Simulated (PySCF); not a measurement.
# C₇H₁₀N+: a tour of settings, part 2 of 3

PySCF 2.14.0. Atoms count from 0. Earlier steps stand in the parts before.

## Step 5: Spin-spin couplings: OLYP/6-31G

Job settings and geometry (Å):

```
{"job": {"kind": "j", "xc": "OLYP", "basis": "6-31G"}, "charge": 1, "multiplicity": 1}
N     -2.395751    -0.276451    -0.639166
C     -1.640147     0.396812     0.480899
C     -0.165144     0.200883     0.272612
C      0.473795    -0.913793     0.805127
C      1.829312    -1.100393     0.599408
C      2.550945    -0.179897    -0.143396
C      1.917624     0.928920    -0.681318
C      0.562287     1.118830    -0.477421
H     -2.101903     0.127758    -1.538185
H     -3.412062    -0.164483    -0.534721
H     -2.164000    -1.278554    -0.650712
H     -1.965959    -0.046458     1.422495
H     -1.899989     1.455867     0.474369
H     -0.083233    -1.624115     1.398907
H      2.322398    -1.959656     1.025110
H      3.608777    -0.322714    -0.296387
H      2.479730     1.650534    -1.252286
H      0.074560     1.993226    -0.883656
```

Level: OLYP/6-31G indirect spin-spin coupling, non-relativistic, gas phase.

The log of the run:

```text
coarse grid: 14864 points
cycle   1  E = -327.1213585282  dE =  1.274e+00  |g| = 4.493e-01  |ddm| = 4.060e+00
cycle   2  E = -327.0456026025  dE =  7.576e-02  |g| = 6.587e-01  |ddm| = 2.190e+00
cycle   3  E = -327.1856074574  dE = -1.400e-01  |g| = 1.548e-01  |ddm| = 1.477e+00
cycle   4  E = -327.1914916818  dE = -5.884e-03  |g| = 6.217e-02  |ddm| = 2.583e-01
cycle   5  E = -327.1926315668  dE = -1.140e-03  |g| = 1.942e-02  |ddm| = 1.067e-01
cycle   6  E = -327.1927251700  dE = -9.360e-05  |g| = 4.247e-03  |ddm| = 2.152e-02
cycle   7  E = -327.1927295781  dE = -4.408e-06  |g| = 1.282e-03  |ddm| = 6.917e-03
final grid: 143168 points
cycle   8  E = -327.0837254157  dE = -6.051e-05  |g| = 1.043e-02  |ddm| = 4.708e-02
cycle   9  E = -327.0837066657  dE =  1.875e-05  |g| = 1.326e-02  |ddm| = 3.023e-02
cycle  10  E = -327.0837556810  dE = -4.902e-05  |g| = 1.374e-03  |ddm| = 1.762e-02
cycle  11  E = -327.0837561515  dE = -4.706e-07  |g| = 2.419e-04  |ddm| = 1.610e-03
cycle  12  E = -327.0837561618  dE = -1.027e-08  |g| = 1.617e-04  |ddm| = 5.116e-04
cycle  13  E = -327.0837561698  dE = -7.985e-09  |g| = 1.989e-05  |ddm| = 2.244e-04
cycle  14  E = -327.0837561698  dE = -8.788e-11  |g| = 1.130e-05  |ddm| = 3.472e-05
converged SCF energy = -327.0837561698

Indirect spin-spin couplings (Hz)
  i      j    bonds     total        FC       PSO       DSO        SD
  0 N    1 C    1     -2.692    -1.542    -0.415    -0.083    -0.652
  0 N    2 C    2      0.637     0.495     0.093    -0.019     0.067
  0 N    3 C    3     -1.367    -1.330    -0.021     0.001    -0.017
  0 N    4 C    4      0.993     0.976    -0.011     0.016     0.012
  0 N    5 C    5     -1.738    -1.720    -0.007     0.016    -0.027
  0 N    6 C    4      0.993     0.975    -0.011     0.016     0.012
  0 N    7 C    3     -1.368    -1.331    -0.021     0.001    -0.017
  0 N    8 H    1    -74.007   -72.373    -1.418    -0.297     0.082
  0 N    9 H    1    -69.680   -67.983    -1.503    -0.276     0.082
  0 N   10 H    1    -74.054   -72.421    -1.417    -0.297     0.081
  0 N   11 H    2     -1.106    -1.031    -0.171     0.067     0.029
  0 N   12 H    2     -1.103    -1.027    -0.171     0.067     0.029
  0 N   13 H    4      0.772     0.786    -0.020    -0.003     0.010
  0 N   14 H    5     -0.182    -0.224    -0.040     0.079     0.003
  0 N   15 H    6      0.945     0.899    -0.043     0.088     0.001
  0 N   16 H    5     -0.182    -0.224    -0.040     0.079     0.003
  0 N   17 H    4      0.770     0.784    -0.020    -0.003     0.010
  1 C    2 C    1     47.336    48.177    -1.123     0.282         -
  1 C    3 C    2      1.352     1.415    -0.079     0.016         -
  1 C    4 C    3      3.681     3.694     0.049    -0.062         -
  1 C    5 C    4     -0.880    -0.852     0.031    -0.059         -
  1 C    6 C    3      3.683     3.695     0.049    -0.062         -
  1 C    7 C    2      1.352     1.415    -0.079     0.016         -
  1 C    8 H    2     -2.283    -2.319     0.279    -0.243         -
  1 C    9 H    2     -1.464    -1.418     0.281    -0.327         -
  1 C   10 H    2     -2.285    -2.321     0.278    -0.242         -
  1 C   11 H    1    168.261   167.142     0.159     0.960         -
  1 C   12 H    1    168.235   167.117     0.159     0.960         -
  1 C   13 H    3      5.195     5.138    -0.063     0.120         -
  1 C   14 H    4      0.645     0.798     0.128    -0.281         -
  1 C   15 H    5      0.550     0.718     0.136    -0.303         -
  1 C   16 H    4      0.644     0.797     0.128    -0.281         -
  1 C   17 H    3      5.196     5.138    -0.063     0.120         -
  2 C    3 C    1     73.317    78.353    -5.334     0.298         -
  2 C    4 C    2     -0.999    -0.924    -0.088     0.013         -
  2 C    5 C    3      7.673     7.292     0.362     0.019         -
  2 C    6 C    2     -0.999    -0.924    -0.088     0.013         -
  2 C    7 C    1     73.324    78.360    -5.333     0.298         -
  2 C    8 H    3      1.369     1.252    -0.068     0.185         -
  2 C    9 H    3      5.975     6.361     0.076    -0.461         -
  2 C   10 H    3      1.362     1.246    -0.068     0.185         -
  2 C   11 H    2     -5.371    -5.203    -0.194     0.026         -
  2 C   12 H    2     -5.379    -5.211    -0.194     0.027         -
  2 C   13 H    2     -2.010    -0.892    -0.940    -0.179         -
  2 C   14 H    3      7.250     7.638     0.051    -0.438         -
  2 C   15 H    4     -2.217    -1.992     0.162    -0.386         -
  2 C   16 H    3      7.248     7.635     0.051    -0.438         -
  2 C   17 H    2     -1.999    -0.880    -0.939    -0.179         -
  3 C    4 C    1     73.182    78.615    -5.681     0.248         -
  3 C    5 C    2     -1.672    -1.843     0.180    -0.009         -
  3 C    6 C    3      6.807     6.512     0.291     0.003         -
  3 C    7 C    2     -0.902    -0.696    -0.208     0.002         -
  3 C    8 H    4     -0.229    -0.154     0.070    -0.145         -
  3 C   10 H    4      0.203     0.055    -0.119     0.267         -
  3 C   11 H    3      3.983     4.001    -0.188     0.170         -
  3 C   12 H    3      4.726     4.982     0.117    -0.373         -
  3 C   13 H    1    152.441   151.093     0.266     1.082         -
  3 C   14 H    2     -2.125    -0.900    -0.924    -0.301         -
  3 C   15 H    3      6.906     7.289     0.107    -0.490         -
  3 C   16 H    4     -2.192    -1.928     0.164    -0.427         -
  3 C   17 H    3      4.611     5.036     0.055    -0.480         -
  4 C    5 C    1     70.672    76.146    -5.711     0.237         -
  4 C    6 C    2     -1.606    -1.729     0.137    -0.014         -
  4 C    7 C    3      6.809     6.514     0.291     0.003         -
  4 C    9 H    5     -0.304    -0.123     0.107    -0.288         -
  4 C   11 H    4     -0.315    -0.188     0.074    -0.201         -
  4 C   12 H    4      0.218     0.418     0.106    -0.306         -
  4 C   13 H    2     -3.530    -2.234    -1.007    -0.289         -
  4 C   14 H    1    160.897   159.777     0.158     0.962         -
  4 C   15 H    2     -2.081    -0.815    -0.937    -0.329         -
  4 C   16 H    3      6.540     6.947     0.097    -0.504         -
  4 C   17 H    4     -1.857    -1.612     0.183    -0.428         -
  5 C    6 C    1     70.676    76.150    -5.710     0.237         -
  5 C    7 C    2     -1.672    -1.843     0.179    -0.009         -
  5 C    8 H    6     -0.184    -0.102     0.015    -0.097         -
  5 C    9 H    6      0.207     0.390     0.085    -0.269         -
  5 C   10 H    6     -0.184    -0.102     0.015    -0.097         -
  5 C   11 H    5      0.151     0.337     0.058    -0.245         -
  5 C   12 H    5      0.151     0.338     0.058    -0.245         -
  5 C   13 H    3      5.743     6.131     0.098    -0.487         -
  5 C   14 H    2     -2.654    -1.363    -0.957    -0.334         -
  5 C   15 H    1    161.331   160.319     0.067     0.945         -
  5 C   16 H    2     -2.661    -1.370    -0.957    -0.333         -
  5 C   17 H    3      5.742     6.130     0.098    -0.486         -
  6 C    7 C    1     73.176    78.610    -5.682     0.248         -
  6 C    9 H    5     -0.304    -0.123     0.106    -0.288         -
  6 C   11 H    4      0.220     0.420     0.106    -0.306         -
  6 C   12 H    4     -0.315    -0.188     0.074    -0.201         -
  6 C   13 H    4     -1.858    -1.612     0.183    -0.428         -
  6 C   14 H    3      6.540     6.946     0.097    -0.504         -
  6 C   15 H    2     -2.076    -0.810    -0.937    -0.329         -
  6 C   16 H    1    160.900   159.780     0.158     0.962         -
  6 C   17 H    2     -3.535    -2.239    -1.008    -0.288         -
  7 C    8 H    4      0.203     0.055    -0.120     0.267         -
  7 C   10 H    4     -0.228    -0.153     0.070    -0.145         -
  7 C   11 H    3      4.726     4.982     0.117    -0.373         -
  7 C   12 H    3      3.984     4.002    -0.189     0.170         -
  7 C   13 H    3      4.613     5.038     0.056    -0.480         -
  7 C   14 H    4     -2.192    -1.928     0.164    -0.427         -
  7 C   15 H    3      6.904     7.288     0.107    -0.490         -
  7 C   16 H    2     -2.124    -0.898    -0.924    -0.301         -
  7 C   17 H    1    152.439   151.092     0.266     1.082         -
  8 H    9 H    2    -17.234   -14.486     1.524    -4.272         -
  8 H   10 H    2    -18.259   -15.692     1.368    -3.935         -
  8 H   11 H    3     12.667    14.847     1.198    -3.378         -
  8 H   12 H    3      2.249     2.608     0.132    -0.491         -
  8 H   13 H    5     -0.575     0.092     0.379    -1.046         -
  8 H   14 H    6     -0.553    -0.013     0.318    -0.858         -
  8 H   15 H    7     -0.361     0.068     0.256    -0.685         -
  8 H   16 H    6     -0.161    -0.004     0.120    -0.277         -
  8 H   17 H    5      1.004     0.184    -0.536     1.356         -
  9 H   10 H    2    -17.171   -14.414     1.527    -4.284         -
  9 H   11 H    3      1.450     1.935     0.133    -0.618         -
  9 H   12 H    3      1.459     1.940     0.131    -0.613         -
  9 H   13 H    5     -0.677    -0.118     0.307    -0.866         -
  9 H   14 H    6     -0.531     0.104     0.389    -1.025         -
  9 H   15 H    7     -0.865    -0.213     0.390    -1.042         -
  9 H   16 H    6     -0.531     0.104     0.389    -1.024         -
  9 H   17 H    5     -0.675    -0.118     0.306    -0.863         -
 10 H   11 H    3      2.258     2.617     0.132    -0.491         -
 10 H   12 H    3     12.654    14.834     1.198    -3.378         -
 10 H   13 H    5      1.001     0.181    -0.535     1.355         -
 10 H   14 H    6     -0.161    -0.004     0.120    -0.277         -
 10 H   15 H    7     -0.361     0.068     0.256    -0.685         -
 10 H   16 H    6     -0.554    -0.013     0.318    -0.858         -
 10 H   17 H    5     -0.575     0.093     0.379    -1.047         -
 11 H   12 H    2    -18.855   -17.619     0.839    -2.075         -
 11 H   13 H    4      0.512    -0.456    -0.749     1.717         -
 11 H   14 H    5     -0.298     0.149     0.304    -0.751         -
 11 H   15 H    6     -0.861    -0.178     0.425    -1.109         -
 11 H   16 H    5     -0.407     0.368     0.507    -1.282         -
 11 H   17 H    4     -1.218    -0.358     0.576    -1.436         -
 12 H   13 H    4     -1.218    -0.359     0.576    -1.436         -
 12 H   14 H    5     -0.408     0.368     0.507    -1.282         -
 12 H   15 H    6     -0.862    -0.178     0.425    -1.109         -
 12 H   16 H    5     -0.297     0.149     0.304    -0.751         -
 12 H   17 H    4      0.507    -0.462    -0.750     1.718         -
 13 H   14 H    3      8.563     8.929    -0.113    -0.254         -
 13 H   15 H    4     -0.326     0.856     0.627    -1.808         -
 13 H   16 H    5     -0.366     0.800     0.662    -1.828         -
 13 H   17 H    4      0.952     2.174     0.679    -1.902         -
 14 H   15 H    3      8.429     8.857    -0.029    -0.399         -
 14 H   17 H    5     -0.365     0.801     0.662    -1.828         -
 15 H   16 H    3      8.424     8.853    -0.029    -0.400         -
 15 H   17 H    4     -0.326     0.856     0.627    -1.808         -
 16 H   17 H    3      8.562     8.928    -0.113    -0.253         -
```

Wall time 15 s (1 thread of Arm Neoverse V2, shared host); peak memory 0.49 GiB.

The basis is not made for couplings: without tight functions at the nuclei these values are rough.

Key values: J(C1,H11) 168.2 Hz, J(C5,H15) 161.3 Hz, J(C4,H14) 160.9 Hz (means over like pairs).

[end of part 2 of 3]
